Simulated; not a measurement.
# Mn2AlCu3: a trial structure relaxed, part 3 of 4

Where does this trial cell of Mn2AlCu3 go when cell and atoms are let free?

DFT PBE, scalar-relativistic, plane waves, PAW. Earlier steps stand in the parts before.

### Step 4. Relaxation on the finer mesh

The end of the coarse run is made exact in the group found at a tolerance of 0.06 Å and reduced to its primitive cell.

input.yaml reads:

```yaml
crystal:
  lattice:
    - [4.7359140226, 0.0, 0.0]
    - [-2.3679570113, 4.1014218537, 0.0]
    - [0.0, 0.0, 7.5559773465]
  atoms:
    - { symbol: Mn, position: [0.0, 0.0, 0.6640624499], spin: 3.98 }
    - { symbol: Mn, position: [0.0, 0.0, 0.3359375501], spin: 3.98 }
    - { symbol: Al, position: [0.0, 0.0, 0.0] }
    - { symbol: Cu, position: [0.5, 0.0, 0.5] }
    - { symbol: Cu, position: [0.0, 0.5, 0.5] }
    - { symbol: Cu, position: [0.5, 0.5, 0.5] }
basis:
  ecutwfc: 420
kpoints:
  mp_grid: { grid: [12, 12, 6] }
hamiltonian:
  xc: pbe
scf:
  occupations: { method: gaussian, width: 0.1 }
output:
  forces: true
  stress: true
  eigenvalues: true
  populations: true
  write_density: true
  write_potential: true
  elf: true
  volumetric_format: npy
magnetization:
  spin_polarized: true
relax:
  adjacent_minimum: "off"
  f_tol: 0.01
  max_steps: 80
  cell: { stress_tol: 0.05 }
```

Command:

```sh
dft run input.yaml --threads 1 --pin off --max-ram 2560MiB --backend cpu --events-out ev --progress --plain --runs-dir out
```

Output:

```text
Warning: RAYON_NUM_THREADS=1 ignored (pool sized by the plan → 1); use --threads N
Engine: dft, x86_64-unknown-linux-gnu
Pseudopotentials: kind: paw
Pseudopotential: Mn, paw, valence charge 15, recommended cutoff 420 eV (normal), Mn.paw
Pseudopotential: Al, paw, valence charge 3, recommended cutoff 420 eV (normal), Al.paw
Pseudopotential: Cu, paw, valence charge 19, recommended cutoff 420 eV (normal), Cu.paw
Functional definition: PBE
  parameter kappa = 0.804
  parameter beta = 0.06672455060314922
  exchange = pbe_x(kappa = kappa, mu = beta*pi^2/3)
  correlation = pbe_c(beta = beta)
Crystal: 6 atoms, lattice volume = 146.767 Å³
Basis set: ecut = 420 eV, 2863 PW (Γ), exchange–correlation on 64×64×108 points (8 copies of the dense FFT grid, shifted against one another)
Bands: 59, of which v1, the nominal top of the filled ones, is band 45 counted from 1 (44 counted from 0)
Symmetry: 24 space group operations
Space group: P6/mmm (ITA 191), of the structure as read, at distance tolerance 5.3e-5 Å
Magnetic group: BNS 191.233 (UNI 1463), of the structure as read, at distance tolerance 5.3e-5 Å
k-points: 76 of 864
Non-local potential: Mn, projectors of the file, l = 0: 3, l = 1: 2, l = 2: 3, l = 3: 1
Non-local potential: Al, projectors of the file, l = 0: 2, l = 1: 2, l = 2: 1
Non-local potential: Cu, projectors of the file, l = 0: 3, l = 1: 2, l = 2: 3, l = 3: 1
PAW form: soft (Blöchl's): semilocal exchange-correlation on the pseudo side does not see the compensation charge
PAW one-centre angular grid: Mn, 590 points (default); XC on 64 Gauss nodes
PAW one-centre angular grid: Al, 110 points (default); XC on 64 Gauss nodes
PAW one-centre angular grid: Cu, 590 points (default); XC on 64 Gauss nodes
Initial density: superposition of atomic densities (chi_scale 0.1, normalization cell)
Starting moments: Σ|m| = 7.96 μB on 2 of 6 sites
Initial wavefunctions: pseudopotential atomic-orbital guess
Functional: x = pbe(κ = 0.804, μ = 0.2195149727645171), c = pbe(β = 0.06672455060314922)
SCF iter   1: F=—  HF=-28208.217022 eV  |F-HF|=—  |Δ(HF+E_count)|=         —  Δρ=1.19e-1 (↑8.36e-2 ↓1.19e-1)  dr2=4.48e1  dr2_m=4.91e-1  M=8.140 μB ∫|m|=8.686 μB  β_m=0.30  ethr=3.10e-3  ⟨swp⟩=6.4  Hψ=34397  notcnv=0  defer=34
Mixer restart at iter 1: flushing history
preconditioner: auto → none  [metal: Δε(μ)=0.009 eV  Ē_g=5.487 eV  σ=0.100 eV  W_gap=0.05  n_scr=36 (ndim 8)  ℏωp=21.7 eV  f_vac=0.234  D(μ)=3.83/eV (n_scr^D=22)  sad-step TF]
SCF iter   2: F=—  HF=-28207.472463 eV  |F-HF|=—  |Δ(HF+E_count)|=   7.45e-1  Δρ=3.57e-2 (↑3.26e-2 ↓3.57e-2)  dr2=7.37e0  dr2_m=5.57e-2  M=7.900 μB ∫|m|=8.366 μB  β_m=0.27  ethr=3.10e-3  ⟨swp⟩=3.1  Hψ=23315  notcnv=0  defer=782
SCF iter   3: F=—  HF=-28205.779602 eV  |F-HF|=—  |Δ(HF+E_count)|=    1.69e0  Δρ=1.81e-2 (↑9.92e-3 ↓1.81e-2)  dr2=1.17e0  dr2_m=7.17e-2  M=7.964 μB ∫|m|=8.641 μB  β_m=0.29  ethr=3.10e-3  ⟨swp⟩=2.9  Hψ=15882  notcnv=0  defer=720
SCF iter   4: F=—  HF=-28205.497710 eV  |F-HF|=—  |Δ(HF+E_count)|=   2.82e-1  Δρ=9.38e-3 (↑8.47e-3 ↓9.38e-3)  dr2=5.48e-1  dr2_m=3.44e-2  M=7.911 μB ∫|m|=8.606 μB  β_m=0.29  ethr=1.30e-3  ⟨swp⟩=2.3  Hψ=12783  notcnv=0  defer=739
SCF iter   5: F=—  HF=-28205.539977 eV  |F-HF|=—  |Δ(HF+E_count)|=   4.23e-2  Δρ=5.83e-3 (↑2.99e-3 ↓5.83e-3)  dr2=7.91e-2  dr2_m=1.06e-2  M=7.874 μB ∫|m|=8.705 μB  β_m=0.43  ethr=6.09e-4  ⟨swp⟩=2.4  Hψ=13937  notcnv=0  defer=738
SCF iter   6: F=—  HF=-28205.587959 eV  |F-HF|=—  |Δ(HF+E_count)|=         —  Δρ=4.49e-3 (↑4.00e-3 ↓4.49e-3)  dr2=8.54e-2  dr2_m=1.05e-3  M=7.805 μB ∫|m|=8.705 μB  β_m=0.43  ethr=8.78e-5  ⟨swp⟩=2.0  Hψ=14781  notcnv=0  defer=734
Mixer restart at iter 6: flushing history
SCF iter   7: F=—  HF=-28205.635689 eV  |F-HF|=—  |Δ(HF+E_count)|=         —  Δρ=9.89e-3 (↑5.79e-3 ↓9.89e-3)  dr2=4.32e-1  dr2_m=6.07e-3  M=7.807 μB ∫|m|=8.778 μB  β_m=0.43  ethr=8.78e-5  ⟨swp⟩=2.0  Hψ=14794  notcnv=0  defer=734
Mixer restart at iter 7: flushing history
SCF iter   8: F=—  HF=-28205.921296 eV  |F-HF|=—  |Δ(HF+E_count)|=   2.86e-1  Δρ=2.30e-2 (↑1.58e-2 ↓2.30e-2)  dr2=2.46e0  dr2_m=1.87e-2  M=7.739 μB ∫|m|=8.605 μB  β_m=0.28  ethr=8.78e-5  ⟨swp⟩=2.9  Hψ=20807  notcnv=0  defer=734  recentre
SCF iter   9: F=—  HF=-28205.588797 eV  |F-HF|=—  |Δ(HF+E_count)|=   3.32e-1  Δρ=1.23e-3 (↑1.23e-3 ↓1.06e-3)  dr2=4.10e-3  dr2_m=2.89e-4  M=7.786 μB ∫|m|=8.734 μB  β_m=0.64  ethr=8.78e-5  ⟨swp⟩=2.3  Hψ=18478  notcnv=0  defer=737
SCF iter  10: F=—  HF=-28205.590943 eV  |F-HF|=—  |Δ(HF+E_count)|=   2.15e-3  Δρ=8.87e-4 (↑4.80e-4 ↓8.87e-4)  dr2=6.43e-3  dr2_m=1.12e-4  M=7.772 μB ∫|m|=8.737 μB  β_m=0.54  ethr=4.56e-6  ⟨swp⟩=2.0  Hψ=13428  notcnv=0  defer=735
SCF iter  11: F=—  HF=-28205.593813 eV  |F-HF|=—  |Δ(HF+E_count)|=   2.87e-3  Δρ=2.22e-3 (↑1.72e-3 ↓2.22e-3)  dr2=2.41e-2  dr2_m=6.10e-4  M=7.761 μB ∫|m|=8.761 μB  β_m=0.39  ethr=4.56e-6  ⟨swp⟩=2.0  Hψ=14445  notcnv=0  defer=737  recentre
SCF iter  12: F=—  HF=-28205.591296 eV  |F-HF|=—  |Δ(HF+E_count)|=   2.52e-3  Δρ=9.48e-4 (↑5.22e-4 ↓9.48e-4)  dr2=3.03e-3  dr2_m=1.02e-4  M=7.765 μB ∫|m|=8.750 μB  β_m=0.58  ethr=4.56e-6  ⟨swp⟩=2.0  Hψ=12352  notcnv=0  defer=735
SCF iter  13: F=—  HF=-28205.591052 eV  |F-HF|=—  |Δ(HF+E_count)|=   2.45e-4  Δρ=3.52e-4 (↑3.31e-4 ↓3.52e-4)  dr2=3.65e-4  dr2_m=3.02e-5  M=7.763 μB ∫|m|=8.749 μB  β_m=0.47  ethr=3.36e-6  ⟨swp⟩=1.3  Hψ=9483  notcnv=0  defer=737
SCF iter  14: F=—  HF=-28205.590985 eV  |F-HF|=—  |Δ(HF+E_count)|=   6.64e-5  Δρ=6.61e-5 (↑6.03e-5 ↓6.61e-5)  dr2=7.69e-6  dr2_m=4.04e-6  M=7.762 μB ∫|m|=8.748 μB  β_m=0.61  ethr=4.06e-7  ⟨swp⟩=2.0  Hψ=11700  notcnv=0  defer=736
SCF iter  15: F=—  HF=-28205.590953 eV  |F-HF|=—  |Δ(HF+E_count)|=   3.23e-5  Δρ=2.90e-5 (↑1.69e-5 ↓2.90e-5)  dr2=1.97e-6  dr2_m=1.32e-7  M=7.762 μB ∫|m|=8.748 μB  β_m=0.66  ethr=8.54e-9  ⟨swp⟩=2.0  Hψ=12747  notcnv=0  defer=737
SCF iter  16: F=—  HF=-28205.590953 eV  |F-HF|=—  |Δ(HF+E_count)|=   4.59e-8  Δρ=2.60e-6 (↑2.08e-6 ↓2.60e-6)  dr2=9.40e-9  dr2_m=4.47e-9  M=7.762 μB ∫|m|=8.748 μB  β_m=0.80  ethr=2.19e-9  ⟨swp⟩=2.2  Hψ=12388  notcnv=0  defer=737
SCF iter  17: F=-28205.590953 eV  HF=-28205.590953 eV  |F-HF|=7.53e-10  |Δ(HF+E_count)|=   7.28e-9  Δρ=1.01e-6 (↑6.64e-7 ↓1.01e-6)  dr2=7.23e-10  dr2_m=8.09e-10  M=7.762 μB ∫|m|=8.748 μB  ethr=1.04e-11  ⟨swp⟩=13.2  Hψ=60623  notcnv=0
SCF 1 converged in 17 iterations: F = -28205.590953 eV  dr2 = 7.23e-10
relax step   1: F+E_penalty+E_count = -28205.59095304 eV  Δ(F+E_penalty+E_count) = +0.000e0 eV  max|allowed force component| = 3.754e-2 eV/Å  Δτ_max = 0.0000 Å  P = -0.104 GPa  Ω = 146.767 Å³  (17 SCF iters, dr2 threshold 1.00e-7 eV, accepted)
[... 16 lines left out ...]
relax step   2: F+E_penalty+E_count = -28205.59113693 eV  Δ(F+E_penalty+E_count) = -1.839e-4 eV  max|allowed force component| = 1.183e-2 eV/Å  Δτ_max = 0.0015 Å  P = -0.057 GPa  Ω = 146.664 Å³  energy of the carried Pulay correction = +2.779e-5 eV  (9 SCF iters, dr2 threshold 8.81e-8 eV, accepted)
[... 14 lines left out ...]
relax step   3: F+E_penalty+E_count = -28205.59121661 eV  Δ(F+E_penalty+E_count) = -7.968e-5 eV  max|allowed force component| = 3.268e-5 eV/Å  Δτ_max = 0.0006 Å  P = -0.003 GPa  Ω = 146.513 Å³  energy of the carried Pulay correction = +6.856e-5 eV  (10 SCF iters, dr2 threshold 1.32e-8 eV, accepted)
[... 13 lines left out ...]
relax step   4: F+E_penalty+E_count = -28205.59114580 eV  Δ(F+E_penalty+E_count) = +7.081e-5 eV  max|allowed force component| = 6.961e-5 eV/Å  Δτ_max = 0.0000 Å  P = -0.002 GPa  Ω = 146.513 Å³  stress off target by 1.16e-2 GPa  SCF on the basis re-selected at this cell (its energy is not comparable with the rows above)  (8 SCF iters)
basis re-selected at this cell: Δ(F+E_penalty+E_count) = +7.081e-5 eV, ΔP = +0.000 GPa vs the last step (what re-selecting the basis moved, of the pressure what is left beyond the Pulay correction that the steps carried, after the strain that the cell walked since its last selection, with what the two solves' SCF thresholds leave and, on support functions, any second-order correction that the steps lacked; it is no measure of the basis error at this ecutwfc). This SCF's stress stands 1.16e-2 GPa from its target on what of the cell is left free (relax.cell.stress_tol is 5.00e-2 GPa) and its largest allowed force component is 6.96e-5 eV/Å (relax.f_tol is 1.00e-2 eV/Å): within both
SCF converged after 8 iterations
Magnetization: 7.7559 μB (48.8779 up, 41.1221 down)
Absolute magnetization: 8.7474 μB (∫|ρ↑−ρ↓|, with the PAW one-centre terms)
Spin contamination: 0.5491 ħ² per cell (⟨S²⟩ above its minimum at these occupations)
Per-site moments (μB) at R_I (Å): [(3.5841776662367386, 1.0210623851111935), (3.58417766623674, 1.0210623851111935), (-0.0712303157485688, 1.0479401169537537), (0.08516183637874494, 0.9759194221971542), (0.0851618363787449, 0.9759194221971542), (0.0851618363787446, 0.9759194221971542)]
Free energy (F): -28205.591146 eV
Harris-Foulkes:  -28205.591146 eV  (|F-HF|=1.46e-11)
Internal energy: -28205.569232 eV  (E = F + TS)
E sigma→0 (E₀):  -28205.580189 eV
Entropy (-TS):   -0.021914 eV (-3.652 meV/atom)
Fermi energy:    6.168130 eV
--- Per-component energies (eV) ---
  E_band       = -2405.903792
  E_kinetic    = 1517.566842
  E_local      = -34041.860214  (includes V_loc(G=0)·N_el)
  E_nonlocal   = 1672.339491
  E_hartree    = 15530.233907
  E_xc         = -526.459778
  E_vxc        = -653.847147  (∫ρ·V_xc dr)
  E_paw        = -8059.554997  (= ΣΔE_a)
  E_vpaw       = -1960.571726  (= ΣTr[D̂ρ^β])
  E_aug_tail   = 0.000762  (compensation charges beyond the density's cutoff)
  E_ewald      = -4297.835244
  E_smearing   = -0.021914  (= −TS)
  E_closure    = 0.000000  (closes the sum)
  Σ components = -28205.591146   (vs F -28205.591146, Δ=0.00e0)
--- Forces (eV/Å), atoms counted from 1 ---
  atom   1  Mn    -0.00000000     0.00000000     0.00006961
  atom   2  Mn     0.00000000     0.00000000    -0.00006961
  atom   3  Al     0.00000000     0.00000000     0.00000000
  atom   4  Cu    -0.00000000     0.00000000     0.00000000
  atom   5  Cu     0.00000000     0.00000000     0.00000000
  atom   6  Cu    -0.00000000    -0.00000000     0.00000000
  max |Σ_I F_I| component: 2.62e-29 eV/Å
--- Stress (GPa, compression-positive) ---
        0.002252       0.000000      -0.000000
        0.000000       0.002252       0.000000
       -0.000000       0.000000      -0.011568
  P = ⅓ Tr σ = -0.0024 GPa (-0.024 kbar)
--- Band table (eV; the first three rows and the last of 152) ---
  k-point 0 ↑: bands = ["-106.4648", "-106.4447", "-106.4447", "-74.8629", "-74.8380", "-63.9709", "-63.9295", "-63.9295", "-63.8478", "-63.7986", "-63.7986", "-63.7036", "-63.6853", "-63.6853", "-43.6930", "-43.6930", "-43.6726", "-43.6726", "-43.5320", "-43.3368", "-1.1336", "1.1793", "1.7914", "1.7958", "1.7958", "2.5220", "2.6385", "2.8608", "2.8608", "3.0237", "3.0237", "3.2839", "3.3488", "3.3488", "3.8412", "3.8412", "3.9301", "3.9301", "4.0447", "4.1884", "4.2262", "4.2696", "4.2696", "4.5133", "4.5133", "4.8234", "4.8234", "4.9337", "7.5350", "7.5350", "7.7800", "10.1789", "10.3253", "10.3253", "11.3090", "11.9793", "11.9793", "12.0961", "12.6192"]
[... 3 lines left out ...]
--- Relaxed structure (3 steps of the walk, 3 accepted, 1 SCFs on fresh bases) ---
  F+E_penalty+E_count = -28205.59114580 eV   max|allowed force component| = 6.961e-5 eV/Å   (the final SCF, on the basis selected at the relaxed cell)
  cell:  # Å, volume = 146.5128 Å³
    - [4.731730531864992, 8.645789685417458e-34, 7.454335590582771e-20]
    - [-2.365865265932496, 4.097798844457535, -3.727167795291446e-20]
    - [1.1893119382433898e-19, -7.3568217321464716e-34, 7.556224530954426]
  atoms:
    - { symbol: Mn, position: [7.975441702112653e-21, 1.2636164157583557e-35, 0.6637922974393176] }
    - { symbol: Mn, position: [-7.975441702112652e-21, 1.2636164157583535e-35, 0.3362077025606823] }
    - { symbol: Al, position: [-4.359946382834058e-36, -4.483800184948997e-36, -4.782977867571811e-21] }
    - { symbol: Cu, position: [0.5, -3.99465834659092e-36, 0.5] }
    - { symbol: Cu, position: [-2.776814302548281e-17, 0.49999999999999994, 0.5] }
    - { symbol: Cu, position: [0.5, 0.49999999999999994, 0.5] }
--- Löwdin populations: 6 sites ---
  site symbol       q [e]    m [muB]
     0     Mn     14.5990     3.9878
     1     Mn     14.5990     3.9878
     2     Al      3.3882    -0.3186
     3     Cu     18.8990     0.0650
     4     Cu     18.8990     0.0650
     5     Cu     18.8990     0.0650
  spilling = 0.007965 (of n_electrons = 90.000000)
```

It took 4.3 min on 1 thread of Intel Xeon 6975P-C (Granite Rapids), shared host; peak memory 1.2 GiB.

The steps of the relaxation:

| step | energy from step 1 (eV/cell) | largest force component (eV/Å) | pressure (GPa) | volume (Å³) |
| --- | --- | --- | --- | --- |
| 1 | 0.0000 | 0.0375 | -0.10 | 146.77 |
| 2 | -0.0002 | 0.0118 | -0.06 | 146.66 |
| 3 | -0.0003 | 0.0000 | 0.00 | 146.51 |
| 4 | -0.0002 | 0.0001 | 0.00 | 146.51 |

Step 1 is the start. Step 4 repeats the geometry before it on a plane-wave basis chosen anew for that cell, so its energy need not be comparable with the rows above.

|  | before | after | change |
| --- | --- | --- | --- |
| a (Å) | 4.736 | 4.732 | -0.1 % |
| b (Å) | 4.736 | 4.732 | -0.1 % |
| c (Å) | 7.556 | 7.556 | 0.0 % |
| volume (Å³/atom) | 24.46 | 24.42 | -0.2 % |
| shortest distance (Å) | 2.368 | 2.366 | -0.1 % |
| space group (0.01 Å) | P6/mmm | P6/mmm | same |

Forces and stress were held to the start's 24 operations: a distortion of lower symmetry was not tested.

By site:

| atom | moment in the atom's sphere (μB) | Löwdin electrons |
| --- | --- | --- |
| Mn1 | 3.58 | 14.60 |
| Mn2 | 3.58 | 14.60 |
| Al3 | -0.07 | 3.39 |
| Cu4 | 0.09 | 18.90 |
| Cu5 | 0.09 | 18.90 |
| Cu6 | 0.09 | 18.90 |

The Löwdin counts miss 0.72 of the 90 electrons, which the atomic orbitals do not span, so they are no charges.

Density in a lattice plane of the grid's cell (edges 4.73 and 7.56 Å, at 0.000 of the third edge), which holds Mn and Al and Cu.

Ten even steps from '0' (0.02 e/Å³) to '9' (69.94 e/Å³):
```
0000000000000000
0000000000000000
0000000000000000
0000000000000000
0000000000000000
2100000000000001
3200000000000002
1000000000000000
0000000121000000
0000000494000000
0000000121000000
1000000000000000
3200000000000002
2100000000000001
0000000000000000
0000000000000000
0000000000000000
0000000000000000
0000000000000000
0000000000000000
```
Columns run along the first of these edges and rows up along the second, over one cell in 16 and 20 even steps from the bottom left corner. Atoms in the plane (fractional): Mn at (0.00, 0.66), Mn at (1.00, 0.34), Al at (1.00, 1.00), Cu at (0.50, 0.50).

ELF in the same plane.

Ten even steps from '0' (0.05) to '9' (0.93):
```
0157752000257751
8999752000257999
8887631000136788
3333320000023333
4321111000111123
8741111111111147
9851121111121158
7531221111122135
2112211353112211
1123212797212321
2112211353112211
7531221111122135
9851121111121158
8741111111111147
4321111000111123
3333320000023333
8887631000136788
8999752000257999
0157752000257751
9626752000257626
```
Columns run along the first of these edges and rows up along the second, over one cell in 16 and 20 even steps from the bottom left corner. Atoms in the plane (fractional): Mn at (0.00, 0.66), Mn at (1.00, 0.34), Al at (1.00, 1.00), Cu at (0.50, 0.50).

Both are smooth fields of the valence electrons: close to the nuclei they are not physical.

Spin density (up less down) in a lattice plane of the grid's cell (edges 4.73 and 7.56 Å, at 0.000 of the third edge), which holds Mn and Al and Cu.

Ten even steps from '0' (-0.02 e/Å³) to '9' (6.77 e/Å³):
```
0000000000000000
0000000000000000
0000000000000000
0000000000000000
1000000000000000
6410000000000014
9610000000000016
2100000000000001
0000000000000000
0000000000000000
0000000000000000
2100000000000001
9610000000000016
6410000000000014
1000000000000000
0000000000000000
0000000000000000
0000000000000000
0000000000000000
0000000000000000
```
Columns run along the first of these edges and rows up along the second, over one cell in 16 and 20 even steps from the bottom left corner. Atoms in the plane (fractional): Mn at (0.00, 0.66), Mn at (1.00, 0.34), Al at (1.00, 1.00), Cu at (0.50, 0.50).

The highest ELF values outside the cores: 0.92 on the Al–Mn line, 0.9 Å from Al.

[end of part 3 of 4]
